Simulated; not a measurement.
**LaN: how the settings move a single-point run**

How sensitive is a single-point run of LaN to its settings? A reference run comes first, then six runs with altered input. The cell is built on a prototype (CsCl type) and needn't be the phase found in nature.

Computed with an electronic-structure code (reference: DFT, HSE06, plane waves, PAW, unless a step's input says otherwise).

3 further runs of the same task are left out: 1 for a known fault of the program, 2 that didn't finish.

## 1. The structure to begin with

It takes space group Pm-3m (No. 221, cubic). Conventional cell: a = 3.166 Å, b = 3.166 Å, c = 3.166 Å, α = 90.00°, β = 90.00°, γ = 90.00°. La (site symmetry m-3m) is surrounded by 8 N at 2.74 Å. Around N (site symmetry m-3m) lie 8 La at 2.74 Å.

As a file:

```
CELL_PARAMETERS angstrom
3.16612 0.00000 0.00000
0.00000 3.16612 0.00000
0.00000 0.00000 3.16612
ATOMIC_POSITIONS crystal
La 0.00000 0.00000 0.00000
N 0.50000 0.50000 0.50000
```

## 2. Reference

File input.yaml:

```yaml
crystal:
  lattice:
    - [3.1661152769, 0.0, 0.0]
    - [0.0, 3.1661152769, 0.0]
    - [0.0, 0.0, 3.1661152769]
  atoms:
    - { symbol: La, position: [0.0, 0.0, 0.0] }
    - { symbol: "N", position: [0.5, 0.5, 0.5] }
kpoints:
  mp_grid: { grid: [4, 4, 4] }
hamiltonian:
  xc: hse06
scf:
  occupations: { method: fermi_dirac, width: 0.02 }
  n_extra_bands: 4
output:
  forces: true
  stress: true
  eigenvalues: true
```

Run with:

```bash
dft run input.yaml --threads 4 --pin off --max-ram 3686MiB --backend cpu --events-out ev --progress --plain --runs-dir out
```

Log, shortened:

```text
Warning: output.stress: scf.convergence.dr2_threshold = 1e-7 eV (the SCF's general default) is looser than the 2e-10 eV advised for a printed stress (1e-10 eV for each atom of the cell: 2). What an SCF threshold leaves in a stress goes as its square root, and in the free energy as the [...]
Warning: output.stress: scf.exx.energy_threshold = 1e-6 eV is looser than the 2e-8 eV advised for a stress under a hybrid functional (1e-8 eV for each atom of the cell: 2). Every SCF of the exchange loop can meet its threshold on dr2 while the loop round them stops early: no threshold on [...]
Warning: RAYON_NUM_THREADS=4 ignored (pool sized by the plan → 4); use --threads N
scf.n_extra_bands = 4 over 8 filled bands (N_el = 16.0): the run solves 12 bands
[...]
Pseudopotentials: kind: paw
Pseudopotential: La, paw, valence charge 11, recommended cutoff 420 eV (normal), La.paw
Pseudopotential: N, paw, valence charge 5, recommended cutoff 420 eV (normal), N.paw
Functional definition: HSE06
[...]
Crystal: 2 atoms, lattice volume = 31.738 Å³
Basis set: ecut = 420 eV, 619 PW (Γ), exchange–correlation on 48×48×48 points (8 copies of the dense FFT grid, shifted against one another)
Bands: 12, of which v1, the nominal top of the filled ones, is band 8 counted from 1 (7 counted from 0)
Symmetry: 48 space group operations
Space group: Pm-3m (ITA 221), of the structure as read, at distance tolerance 3.2e-5 Å
k-points: 10 of 64
[...]
SCF iter   1: F=—  HF=-6635.487062 eV  |F-HF|=—  |Δ(HF+E_count)|=         —  Δρ=6.70e-3  dr2=2.07e-2  ethr=1.77e-3  ⟨swp⟩=4.9  Hψ=573  notcnv=0
[...]
Frozen-core exchange: fock
[...]
SCF 2 stopped early in 5 iterations: F = -6639.749646 eV  dr2 = 1.78e-5
hybrid outer 1: dexx = +2.065e-2 eV, tail = 8.97e-5 eV
[...]
Frozen-core exchange: fock
[...]
SCF iter   6: F=-6639.749184 eV  HF=-6639.749184 eV  |F-HF|=2.41e-9  |Δ(HF+E_count)|=   1.50e-8  Δρ=2.33e-6  dr2=2.77e-9  ethr=6.10e-10  ⟨swp⟩=4.5  Hψ=321  notcnv=0  defer=3
[...]
hybrid outer 2: dexx = +1.429e-6 eV, tail = 2.38e-8 eV, Δε = 7.26e-3 eV (about 2.10e-4 eV left of the loop's levels)
hybrid SCF converged: 2 outer / 11 inner (+11 warm-up), last move |dexx| = 1.43e-6 eV, tail = 2.38e-8 eV
Stability not checked: this state was not tested for a lower state beside it, because the functional holds exact exchange (a hybrid, or Hartree-Fock), whose exchange loop this test does not read (fock_operator; see scf.lower_state_search)
Free energy (F): -6639.749184 eV
Frozen-core exchange: fock
[...]
E sigma→0 (E₀):  -6639.748587 eV
Entropy (-TS):   -0.001194 eV (-0.597 meV/atom)
Fermi energy:    14.325904 eV
[...]
--- Forces (eV/Å), atoms counted from 1 ---
  atom   1  La    -0.00000000     0.00000000     0.00000000
  atom   2  N      0.00000000    -0.00000000     0.00000000
[...]
--- Stress (GPa, compression-positive) ---
       -2.335894       0.000000       0.000000
        0.000000      -2.335894       0.000000
        0.000000       0.000000      -2.335894
  P = ⅓ Tr σ = -2.3359 GPa (-23.359 kbar)
--- Band table (eV; the first three rows and the last of 10) ---
  k-point 0: bands = ["-20.7260", "-1.7909", "-1.7909", "-1.7909", "0.1553", "14.0280", "14.0280", "14.3398", "14.3398", "14.3398", "19.4889", "19.4889"]
[...]
```

Wall time 14 s (4 threads of an x86-64 CPU, shared host); peak memory 0.62 GiB.

## 3. Changed: mp_grid.grid [6, 6, 6], xc pbesol, accuracy low

input.yaml: that of step 2 with these lines changed.

```diff
@@ -9,5 +9,5 @@
 kpoints:
-  mp_grid: { grid: [4, 4, 4] }
+  mp_grid: { grid: [6, 6, 6] }
 hamiltonian:
-  xc: hse06
+  xc: pbesol
 scf:
@@ -19 +19,2 @@
   eigenvalues: true
+accuracy: low
```

Run with:

```bash
dft run input.yaml --threads 4 --pin off --max-ram 3686MiB --backend cpu --events-out ev --progress --plain --runs-dir out
```

Log, shortened:

```text
Warning: RAYON_NUM_THREADS=4 ignored (pool sized by the plan → 4); use --threads N
scf.n_extra_bands = 4 over 8 filled bands (N_el = 16.0): the run solves 12 bands
[...]
[... 3 set-up lines as earlier in the session ...]
Functional definition: PBEsol
[...]
Crystal: 2 atoms, lattice volume = 31.738 Å³
Basis set: ecut = 420 eV, 619 PW (Γ), exchange–correlation on 48×48×48 points (8 copies of the dense FFT grid, shifted against one another)
Bands: 12, of which v1, the nominal top of the filled ones, is band 8 counted from 1 (7 counted from 0)
[... 2 set-up lines as earlier in the session ...]
k-points: 20 of 216
[...]
SCF iter   1: F=—  HF=-6541.454398 eV  |F-HF|=—  |Δ(HF+E_count)|=         —  Δρ=1.04e-2  dr2=2.85e-2  ethr=1.77e-3  ⟨swp⟩=4.2  Hψ=1139  notcnv=0
[...]
SCF iter   6: F=-6541.449255 eV  HF=-6541.449255 eV  |F-HF|=9.78e-10  |Δ(HF+E_count)|=   4.28e-7  Δρ=5.25e-6  dr2=5.16e-9  ethr=6.25e-10  ⟨swp⟩=5.7  Hψ=1175  notcnv=0
[...]
SCF converged after 6 iterations
Free energy (F): -6541.449255 eV
[...]
E sigma→0 (E₀):  -6541.448465 eV
Entropy (-TS):   -0.001579 eV (-0.790 meV/atom)
Fermi energy:    14.219468 eV
[...]
--- Forces (eV/Å), atoms counted from 1 ---
  atom   1  La    -0.00000000    -0.00000000    -0.00000000
  atom   2  N      0.00000000    -0.00000000    -0.00000000
[...]
--- Stress (GPa, compression-positive) ---
       -5.175639       0.000000      -0.000000
        0.000000      -5.175639      -0.000000
        0.000000       0.000000      -5.175639
  P = ⅓ Tr σ = -5.1756 GPa (-51.756 kbar)
--- Band table (eV; the first three rows and the last of 20) ---
  k-point 0: bands = ["-17.8580", "-0.1405", "-0.1405", "-0.1405", "1.9612", "13.6719", "13.6719", "14.4954", "14.4954", "14.4954", "17.4591", "17.4591"]
[...]
```

Wall time 1.1 s (4 threads of an x86-64 CPU, shared host); peak memory 0.32 GiB.

A change of functional puts the total energy on another scale; the pressure goes from -2.3 to -5.2 GPa. The k-point mesh and accuracy level changed too. Cost: 6 SCF cycles against 22, 1.1 s against 14 s.

## 4. Changed: exchange pbe, correlation pbe, coeff 0.2, omega 0.2078

input.yaml: that of step 2 with these lines changed.

```diff
@@ -11,3 +11,6 @@
 hamiltonian:
-  xc: hse06
+  xc:
+    exchange: pbe
+    correlation: pbe
+    exx: { coeff: 0.2, omega: 0.2078 }
 scf:
```

Run with:

```bash
dft run input.yaml --threads 4 --pin off --max-ram 3686MiB --backend cpu --events-out ev --progress --plain --runs-dir out
```

Log, shortened:

```text
Warning: output.stress: scf.convergence.dr2_threshold = 1e-7 eV (the SCF's general default) is looser than the 2e-10 eV advised for a printed stress (1e-10 eV for each atom of the cell: 2). What an SCF threshold leaves in a stress goes as its square root, and in the free energy as the [...]
Warning: output.stress: scf.exx.energy_threshold = 1e-6 eV is looser than the 2e-8 eV advised for a stress under a hybrid functional (1e-8 eV for each atom of the cell: 2). Every SCF of the exchange loop can meet its threshold on dr2 while the loop round them stops early: no threshold on [...]
Warning: RAYON_NUM_THREADS=4 ignored (pool sized by the plan → 4); use --threads N
scf.n_extra_bands = 4 over 8 filled bands (N_el = 16.0): the run solves 12 bands
[...]
[... 3 set-up lines as earlier in the session ...]
Functional definition: unnamed
[...]
Crystal: 2 atoms, lattice volume = 31.738 Å³
Basis set: ecut = 420 eV, 619 PW (Γ), exchange–correlation on 48×48×48 points (8 copies of the dense FFT grid, shifted against one another)
[...]
SCF iter   5: F=-6638.871873 eV  HF=-6638.871873 eV  |F-HF|=2.68e-9  |Δ(HF+E_count)|=   1.98e-7  Δρ=3.04e-6  dr2=3.81e-9  ethr=1.02e-9  ⟨swp⟩=4.7  Hψ=295  notcnv=0  defer=2
[...]
hybrid outer 2: dexx = +9.041e-7 eV, tail = 1.55e-8 eV, Δε = 4.67e-3 eV (about 1.31e-4 eV left of the loop's levels)
hybrid SCF converged: 2 outer / 11 inner (+11 warm-up), last move |dexx| = 9.04e-7 eV, tail = 1.55e-8 eV
Stability not checked: this state was not tested for a lower state beside it, because the functional holds exact exchange (a hybrid, or Hartree-Fock), whose exchange loop this test does not read (fock_operator; see scf.lower_state_search)
Free energy (F): -6638.871873 eV
Frozen-core exchange: fock
[...]
E sigma→0 (E₀):  -6638.871258 eV
Entropy (-TS):   -0.001231 eV (-0.616 meV/atom)
Fermi energy:    14.405407 eV
[...]
--- Forces (eV/Å), atoms counted from 1 ---
  atom   1  La    -0.00000000     0.00000000     0.00000000
  atom   2  N      0.00000000    -0.00000000    -0.00000000
[...]
--- Stress (GPa, compression-positive) ---
       -1.851529       0.000000       0.000000
       -0.000000      -1.851529       0.000000
        0.000000       0.000000      -1.851529
  P = ⅓ Tr σ = -1.8515 GPa (-18.515 kbar)
--- Band table (eV; the first three rows and the last of 10) ---
  k-point 0: bands = ["-20.1470", "-1.4568", "-1.4568", "-1.4568", "0.5505", "13.9943", "13.9943", "14.4195", "14.4195", "14.4195", "19.0901", "19.0901"]
[...]
```

Wall time 14 s (4 threads of an x86-64 CPU, shared host); peak memory 0.62 GiB.

Total energies don't compare across a change of functional; the pressure goes from -2.3 to -1.9 GPa.

## 5. Variant: exchange pbe, correlation pbe, coeff 0.2, omega 0.3

input.yaml: that of step 2 with these lines changed.

```diff
@@ -11,3 +11,3 @@
 hamiltonian:
-  xc: hse06
+  xc: { exchange: pbe, correlation: pbe, exx: { coeff: 0.2, omega: 0.3 } }
 scf:
```

Run with:

```bash
dft run input.yaml --threads 4 --pin off --max-ram 3686MiB --backend cpu --events-out ev --progress --plain --runs-dir out
```

Log, shortened:

```text
Warning: output.stress: scf.convergence.dr2_threshold = 1e-7 eV (the SCF's general default) is looser than the 2e-10 eV advised for a printed stress (1e-10 eV for each atom of the cell: 2). What an SCF threshold leaves in a stress goes as its square root, and in the free energy as the [...]
Warning: output.stress: scf.exx.energy_threshold = 1e-6 eV is looser than the 2e-8 eV advised for a stress under a hybrid functional (1e-8 eV for each atom of the cell: 2). Every SCF of the exchange loop can meet its threshold on dr2 while the loop round them stops early: no threshold on [...]
Warning: RAYON_NUM_THREADS=4 ignored (pool sized by the plan → 4); use --threads N
scf.n_extra_bands = 4 over 8 filled bands (N_el = 16.0): the run solves 12 bands
[...]
[... 4 set-up lines as earlier in the session ...]
[...]
Crystal: 2 atoms, lattice volume = 31.738 Å³
Basis set: ecut = 420 eV, 619 PW (Γ), exchange–correlation on 48×48×48 points (8 copies of the dense FFT grid, shifted against one another)
[...]
SCF iter   7: F=-6638.840597 eV  HF=-6638.840597 eV  |F-HF|=1.06e-8  |Δ(HF+E_count)|=   3.45e-9  Δρ=4.99e-6  dr2=1.16e-8  ethr=1.60e-10  ⟨swp⟩=4.7  Hψ=327  notcnv=0  defer=1
[...]
hybrid outer 2: dexx = +6.775e-7 eV, tail = 2.85e-8 eV, Δε = 4.41e-3 eV (about 1.91e-4 eV left of the loop's levels)
hybrid SCF converged: 2 outer / 13 inner (+11 warm-up), last move |dexx| = 6.77e-7 eV, tail = 2.85e-8 eV
Stability not checked: this state was not tested for a lower state beside it, because the functional holds exact exchange (a hybrid, or Hartree-Fock), whose exchange loop this test does not read (fock_operator; see scf.lower_state_search)
Free energy (F): -6638.840597 eV
Frozen-core exchange: fock
[...]
E sigma→0 (E₀):  -6638.839623 eV
Entropy (-TS):   -0.001948 eV (-0.974 meV/atom)
Fermi energy:    14.427541 eV
[...]
--- Forces (eV/Å), atoms counted from 1 ---
  atom   1  La    -0.00000000    -0.00000000    -0.00000000
  atom   2  N      0.00000000    -0.00000000    -0.00000000
[...]
--- Stress (GPa, compression-positive) ---
       -1.790875       0.000000       0.000000
       -0.000000      -1.790875       0.000000
        0.000000       0.000000      -1.790875
  P = ⅓ Tr σ = -1.7909 GPa (-17.909 kbar)
--- Band table (eV; the first three rows and the last of 10) ---
  k-point 0: bands = ["-19.9679", "-1.3027", "-1.3027", "-1.3027", "0.6715", "13.9650", "13.9650", "14.4633", "14.4633", "14.4633", "18.9729", "18.9729"]
[...]
```

Run time: 14 s. Hardware: 4 threads of an x86-64 CPU, shared host; peak memory 0.62 GiB.

Total energies don't compare across a change of functional; the pressure goes from -2.3 to -1.8 GPa. At this fixed cell a higher pressure means that this functional prefers a larger volume than the reference.

(Continued in part 2 of 2.)
